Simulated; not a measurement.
**Mg + ILi (LiMgI): an exchange reaction of three atoms**

A grid of calculations on Mg + ILi (the system Mg + ILi), to see where the energy is lowest and how it rises around there.

Computed with an electronic-structure code. Level: RKS r2SCAN-D4/def2-TZVPD.

### 1 Reference: Mg by itself

input.yaml reads:

```yaml
crystal:
  periodic: [false, false, false]
  atoms:
    - { symbol: Mg, position_ang: [0.0, 0.0, 0.0] }
basis:
  gaussian: { orbitals: def2-TZVPD }
hamiltonian:
  xc: r2scan
```

Run with:

```
$ dft run input.yaml --threads 1 --pin off --max-ram 2560MiB --backend cpu --events-out ev --progress --plain --runs-dir out
```

The program printed:

```text
Warning: RAYON_NUM_THREADS=1 ignored (pool sized by the plan → 1); use --threads N
Engine: dft, aarch64-unknown-linux-gnu
Functional definition: r2SCAN
  parameter k0 = 0.174
  parameter k1 = 0.065
  parameter a1 = 4.9479
  exchange = r2scan_x(k0 = k0, k1 = k1, a1 = a1)
  correlation = r2scan_c
251 factors; their error is unknown
mean field evaluation 1: about -5443.1905 eV, gradient 1.2e0 eV
mean field evaluation 2: about -5443.1912 eV, gradient 7.2e-1 eV
mean field evaluation 4: about -5443.1812 eV, gradient 1.8e-2 eV
mean field evaluation 8: about -5443.1812 eV, gradient 2.6e-5 eV
mean field -5443.18123909 eV, -200.0332210160 hartree, gradient 2.6e-5 eV, S^2 0.000000; 0 other end points of the search recorded, 0 dependent functions left out
reference -5443.18124777 eV, -200.0332213350 hartree; 6, 6 occupied and 29, 29 virtual orbitals, 251 factors
Total energy: -5443.18124777 eV, -200.0332213350 hartree
```

Run time: 0.61 s. Hardware: 1 thread of Arm Neoverse V2, shared host; peak memory 0.086 GiB.

### 2 The part LiI alone

input.yaml reads:

```yaml
crystal:
  periodic: [false, false, false]
  atoms:
    - { symbol: I, position_ang: [0.0, 0.0, 0.0] }
    - { symbol: Li, position_ang: [2.67, 0.0, 0.0] }
basis:
  gaussian: { orbitals: def2-TZVPD }
hamiltonian:
  xc: r2scan
  dispersion: d4
output:
  forces: true
relax:
  f_tol: 0.003
  max_steps: 120
```

Run with:

```
$ dft run input.yaml --threads 1 --pin off --max-ram 2560MiB --backend cpu --events-out ev --progress --plain --runs-dir out
```

The program printed:

```text
Warning: RAYON_NUM_THREADS=1 ignored (pool sized by the plan → 1); use --threads N
The last accepted step is kept in <dir> (removed where the run ends without a failure and the disk answers)
[... 7 set-up lines as earlier in the session ...]
579 factors; their error is unknown
mean field evaluation 1: about -8309.6826 eV, gradient 1.4e1 eV
mean field evaluation 2: about -8309.3980 eV, gradient 2.1e1 eV
mean field evaluation 4: about -8310.5428 eV, gradient 1.3e0 eV
mean field evaluation 8: about -8310.5378 eV, gradient 4.9e-3 eV
mean field -8310.53778402 eV, -305.4066304779 hartree, gradient 6.5e-6 eV, S^2 0.000000; 0 other end points of the search recorded, 0 dependent functions left out
the calculation of the forces begins
reference -8310.53780753 eV, -305.4066313420 hartree; 14, 14 occupied and 62, 62 virtual orbitals, 579 factors
relax step   1: F+E_penalty+E_count = -8310.54065777 eV  Δ(F+E_penalty+E_count) = +0.000e0 eV  max|allowed force component| = 1.005e0 eV/Å  Δτ_max = 0.0000 Å  (25 SCF iters, accepted)
these checks for a lower state are left out or cut short: starts, cluster_reference, orbital_swaps, neighbouring_geometries, increment
579 factors; their error is unknown
mean field evaluation 16: about -8310.6460 eV, gradient 2.0e-1 eV
mean field -8310.63843359 eV, -305.4103292812 hartree, gradient 6.6e-6 eV, S^2 0.000000; 0 other end points of the search recorded, 0 dependent functions left out
the calculation of the forces begins
reference -8310.63844921 eV, -305.4103298556 hartree; 14, 14 occupied and 62, 62 virtual orbitals, 579 factors
relax step   2: F+E_penalty+E_count = -8310.64127392 eV  Δ(F+E_penalty+E_count) = -1.006e-1 eV  max|allowed force component| = 9.324e-1 eV/Å  Δτ_max = 0.1970 Å  (33 SCF iters, accepted)
these checks for a lower state are left out or cut short: starts, cluster_reference, orbital_swaps, neighbouring_geometries, increment
579 factors; their error is unknown
mean field -8310.69339330 eV, -305.4123490135 hartree, gradient 1.3e-5 eV, S^2 0.000000; 0 other end points of the search recorded, 0 dependent functions left out
the calculation of the forces begins
reference -8310.69341121 eV, -305.4123496718 hartree; 14, 14 occupied and 62, 62 virtual orbitals, 579 factors
relax step   3: F+E_penalty+E_count = -8310.69623705 eV  Δ(F+E_penalty+E_count) = -5.496e-2 eV  max|allowed force component| = 3.622e-2 eV/Å  Δτ_max = 0.0667 Å  (28 SCF iters, accepted)
these checks for a lower state are left out or cut short: starts, cluster_reference, orbital_swaps, neighbouring_geometries, increment
579 factors; their error is unknown
mean field evaluation 32: about -8310.7015 eV, gradient 1.7e-1 eV
mean field -8310.69350608 eV, -305.4123531582 hartree, gradient 4.7e-6 eV, S^2 0.000000; 0 other end points of the search recorded, 0 dependent functions left out
the calculation of the forces begins
reference -8310.69352387 eV, -305.4123538118 hartree; 14, 14 occupied and 62, 62 virtual orbitals, 579 factors
relax step   4: F+E_penalty+E_count = -8310.69634960 eV  Δ(F+E_penalty+E_count) = -1.126e-4 eV  max|allowed force component| = 3.106e-3 eV/Å  Δτ_max = 0.0034 Å  (29 SCF iters, accepted)
these checks for a lower state are left out or cut short: starts, cluster_reference, orbital_swaps, neighbouring_geometries, increment
579 factors; their error is unknown
mean field -8310.69350688 eV, -305.4123531876 hartree, gradient 5.2e-6 eV, S^2 0.000000; 0 other end points of the search recorded, 0 dependent functions left out
the calculation of the forces begins
reference -8310.69352468 eV, -305.4123538416 hartree; 14, 14 occupied and 62, 62 virtual orbitals, 579 factors
relax step   5: F+E_penalty+E_count = -8310.69635042 eV  Δ(F+E_penalty+E_count) = -8.181e-7 eV  max|allowed force component| = 1.390e-4 eV/Å  Δτ_max = 0.0003 Å  (19 SCF iters, accepted)
579 factors; their error is unknown
mean field -8310.69350688 eV, -305.4123531876 hartree, gradient 4.7e-5 eV, S^2 0.000000; 1 other end points of the search recorded, 0 dependent functions left out
the calculation of the forces begins
reference -8310.69352468 eV, -305.4123538416 hartree; 14, 14 occupied and 62, 62 virtual orbitals, 579 factors
Total energy: -8310.69636821 eV, -305.4124583395 hartree
Atom 0 at     0.133447     0.000000     0.000000 Å, force     0.000139     0.000000    -0.000000 eV/Å
Atom 1 at     2.536553    -0.000000    -0.000000 Å, force    -0.000139    -0.000000     0.000000 eV/Å
Dipole moment:     1.535321     0.000000    -0.000000 e Å
```

Wall time 14 s (1 thread of Arm Neoverse V2, shared host); peak memory 0.14 GiB.

Energy and force along the way:

```csv
step,energy from step 1 (eV),largest force component (eV/Å)
1,0.0000,1.0049
2,-0.1006,0.9324
3,-0.1556,0.0362
4,-0.1557,0.0031
5,-0.1557,0.0001
```

The bond:

```csv
bond,before (Å),after (Å),change (Å)
I1–Li2,2.670,2.403,-0.267
```

### 3 The grid

The axes are (1) distance Mg1–I2: 9 values from 2.240 to 4.640 Å; (2) distance I2–Li3: 9 values from 2.136 to 4.536 Å.

Nothing else is relaxed (the angle Mg1–I2–Li3 is fixed at 180 degrees). Energies count from Mg far from the relaxed ILi (each part in its own basis). Points are written as (first, second).

Below, 3 of the grid's runs; all are launched alike.

### 4 Grid point (2.240 Å, 2.136 Å)

input.yaml reads:

```yaml
crystal:
  periodic: [false, false, false]
  atoms:
    - { symbol: Mg, position_ang: [-2.24, 0.0, 0.0] }
    - { symbol: I, position_ang: [0.0, 0.0, 0.0] }
    - { symbol: Li, position_ang: [2.136, 0.0, 0.0] }
basis:
  gaussian: { orbitals: def2-TZVPD }
hamiltonian:
  xc: r2scan
  dispersion: d4
output:
  forces: true
```

Run with:

```
$ dft run input.yaml --threads 1 --pin off --max-ram 2560MiB --backend cpu --events-out ev --progress --plain --runs-dir out
```

The program printed:

```text
Warning: RAYON_NUM_THREADS=1 ignored (pool sized by the plan → 1); use --threads N
[... 7 set-up lines as earlier in the session ...]
887 factors; their error is unknown
mean field evaluation 1: about -13751.0802 eV, gradient 1.1e1 eV
mean field evaluation 2: about -13743.9281 eV, gradient 3.2e1 eV
mean field evaluation 4: about -13751.5640 eV, gradient 2.3e0 eV
mean field evaluation 8: about -13751.6581 eV, gradient 1.4e-1 eV
mean field evaluation 16: about -13751.6402 eV, gradient 8.0e-4 eV
mean field evaluation 32: about -13743.7505 eV, gradient 2.5e1 eV
mean field -13751.64016361 eV, -505.3634548162 hartree, gradient 6.2e-5 eV, S^2 0.000000; 1 other end points of the search recorded, 0 dependent functions left out
the calculation of the forces begins
reference -13751.64017552 eV, -505.3634552537 hartree; 20, 20 occupied and 91, 91 virtual orbitals, 887 factors
Total energy: -13751.65512437 eV, -505.3640046140 hartree
Atom 0 at    -2.240000     0.000000     0.000000 Å, force    -6.332969    -0.000000     0.000000 eV/Å
Atom 1 at     0.000000     0.000000     0.000000 Å, force     3.136074     0.000000    -0.000000 eV/Å
Atom 2 at     2.136000     0.000000     0.000000 Å, force     3.196896     0.000000     0.000000 eV/Å
Dipole moment:     1.701213    -0.000000    -0.000000 e Å
```

Run time: 12 s. Hardware: 1 thread of Arm Neoverse V2, shared host; peak memory 0.17 GiB.

Energy on the map's scale: 214 kJ/mol.

### 5 The run at (4.640 Å, 2.136 Å)

input.yaml: that of step 4 with these lines changed.

```diff
@@ -3,3 +3,3 @@
   atoms:
-    - { symbol: Mg, position_ang: [-2.24, 0.0, 0.0] }
+    - { symbol: Mg, position_ang: [-4.64, 0.0, 0.0] }
     - { symbol: I, position_ang: [0.0, 0.0, 0.0] }
```

Run with:

```
$ dft run input.yaml --threads 1 --pin off --max-ram 2560MiB --backend cpu --events-out ev --progress --plain --runs-dir out
```

The program printed:

```text
Warning: RAYON_NUM_THREADS=1 ignored (pool sized by the plan → 1); use --threads N
[... 7 set-up lines as earlier in the session ...]
887 factors; their error is unknown
mean field evaluation 1: about -13752.7987 eV, gradient 1.7e1 eV
mean field evaluation 2: about -13752.8463 eV, gradient 2.0e1 eV
mean field evaluation 4: about -13753.6294 eV, gradient 5.7e-1 eV
mean field evaluation 8: about -13753.6115 eV, gradient 1.3e-2 eV
mean field -13753.61154346 eV, -505.4359016895 hartree, gradient 2.1e-5 eV, S^2 0.000000; 0 other end points of the search recorded, 0 dependent functions left out
the calculation of the forces begins
reference -13753.61155956 eV, -505.4359022812 hartree; 20, 20 occupied and 91, 91 virtual orbitals, 887 factors
Total energy: -13753.62578633 eV, -505.4364251053 hartree
Atom 0 at    -4.640000     0.000000     0.000000 Å, force     0.021980     0.000000    -0.000000 eV/Å
Atom 1 at     0.000000     0.000000     0.000000 Å, force    -2.562789    -0.000000     0.000000 eV/Å
Atom 2 at     2.136000     0.000000     0.000000 Å, force     2.540810     0.000000    -0.000000 eV/Å
Dipole moment:     1.478584     0.000000     0.000000 e Å
```

Wall time 5 s (1 thread of Arm Neoverse V2, shared host); peak memory 0.16 GiB.

Energy on the map's scale: 24 kJ/mol.

### 6 Grid point (3.891 Å, 2.532 Å)

input.yaml reads:

```yaml
crystal:
  periodic: [false, false, false]
  atoms:
    - { symbol: Mg, position_ang: [-3.891, 0.0, 0.0] }
    - { symbol: I, position_ang: [0.0, 0.0, 0.0] }
    - { symbol: Li, position_ang: [2.532, 0.0, 0.0] }
basis:
  gaussian: { orbitals: def2-TZVPD }
hamiltonian:
  xc: r2scan
  dispersion: d4
output:
  forces: true
```

Run with:

```
$ dft run input.yaml --threads 1 --pin off --max-ram 2560MiB --backend cpu --events-out ev --progress --plain --runs-dir out
```

The program printed:

```text
Warning: RAYON_NUM_THREADS=1 ignored (pool sized by the plan → 1); use --threads N
[... 7 set-up lines as earlier in the session ...]
887 factors; their error is unknown
mean field evaluation 1: about -13753.0747 eV, gradient 1.4e1 eV
mean field evaluation 2: about -13752.7933 eV, gradient 2.0e1 eV
mean field evaluation 4: about -13753.8985 eV, gradient 1.3e0 eV
mean field evaluation 8: about -13753.8835 eV, gradient 6.3e-2 eV
mean field evaluation 16: about -13753.8835 eV, gradient 1.4e-5 eV
mean field -13753.88354920 eV, -505.4458977158 hartree, gradient 1.4e-5 eV, S^2 0.000000; 0 other end points of the search recorded, 0 dependent functions left out
the calculation of the forces begins
reference -13753.88357142 eV, -505.4458985325 hartree; 20, 20 occupied and 91, 91 virtual orbitals, 887 factors
Total energy: -13753.89978472 eV, -505.4464943605 hartree
Atom 0 at    -3.891000     0.000000     0.000000 Å, force     0.008478     0.000000     0.000000 eV/Å
Atom 1 at     0.000000     0.000000     0.000000 Å, force     0.530544    -0.000000    -0.000000 eV/Å
Atom 2 at     2.532000     0.000000     0.000000 Å, force    -0.539022     0.000000     0.000000 eV/Å
Dipole moment:     1.954950     0.000000     0.000000 e Å
```

It took 5.4 s on 1 thread of Arm Neoverse V2, shared host; peak memory 0.16 GiB.

On the map this point reads −2.1 kJ/mol.

### 7 The map

81 points were computed. Energies in kJ/mol, from Mg far from the relaxed ILi (each part in its own basis):

```tsv
distance I2–Li3 (Å) ↓, distance Mg1–I2 (Å) →	2.240	2.401	2.636	2.911	3.215	3.543	3.891	4.258	4.640
4.536	225	167	139	142	161	181	197	208	214
4.154	214	155	124	125	140	157	170	178	183
3.787	201	140	106	104	115	127	136	142	145
3.439	186	124	86	79	85	92	98	102	105
3.111	173	107	65	52	53	56	58	61	63
2.807	161	93	46	27	22	21	22	23	25
2.532	160	89	37	12	2	−2	−2	−1	0
2.297	179	105	48	19	6	0	−1	−1	0
2.136	214	138	80	48	33	26	24	24	24
```

The largest force on an atom (eV/Å) at each point:

```csv
"distance I2–Li3 (Å) ↓, distance Mg1–I2 (Å) →",2.240,2.401,2.636,2.911,3.215,3.543,3.891,4.258,4.640
4.536,5.50,2.73,0.73,0.49,0.67,0.57,0.64,0.70,0.75
4.154,5.64,2.90,0.93,0.54,0.64,0.74,0.84,0.91,0.96
3.787,5.81,3.10,1.18,0.68,0.81,0.94,1.05,1.12,1.14
3.439,5.97,3.31,1.43,0.79,0.96,1.11,1.21,1.25,1.27
3.111,6.13,3.51,1.69,1.02,1.07,1.21,1.29,1.32,1.34
2.807,6.16,3.58,1.80,1.15,1.06,1.09,1.15,1.18,1.20
2.532,6.06,3.40,1.48,0.81,0.58,0.53,0.54,0.57,0.59
2.297,6.22,3.58,1.65,1.05,0.93,0.85,0.81,0.80,0.79
2.136,6.33,3.70,2.92,2.78,2.68,2.62,2.58,2.56,2.56
```

### 8 Outcome

| quantity | value |
| --- | --- |
| lowest point | (3.891 Å, 2.532 Å), −2.1 kJ/mol |
| highest computed point | (2.240 Å, 4.536 Å), 227 kJ/mol above the lowest |
| largest force on an atom (eV/Å) | 0.49 at (2.911 Å, 4.536 Å) to 6.33 at (2.240 Å, 2.136 Å); 0.54 at the lowest point |
| time for the whole task | 14 min on 1 thread, shared host |

The lowest computed point is at (3.891 Å, 2.532 Å), −2.1 kJ/mol from Mg far from the relaxed ILi (each part in its own basis). The highest computed point, (2.240 Å, 4.536 Å), lies 227 kJ/mol above the lowest. The reference is spin-restricted, so regions with a bond pulled apart lie too high.
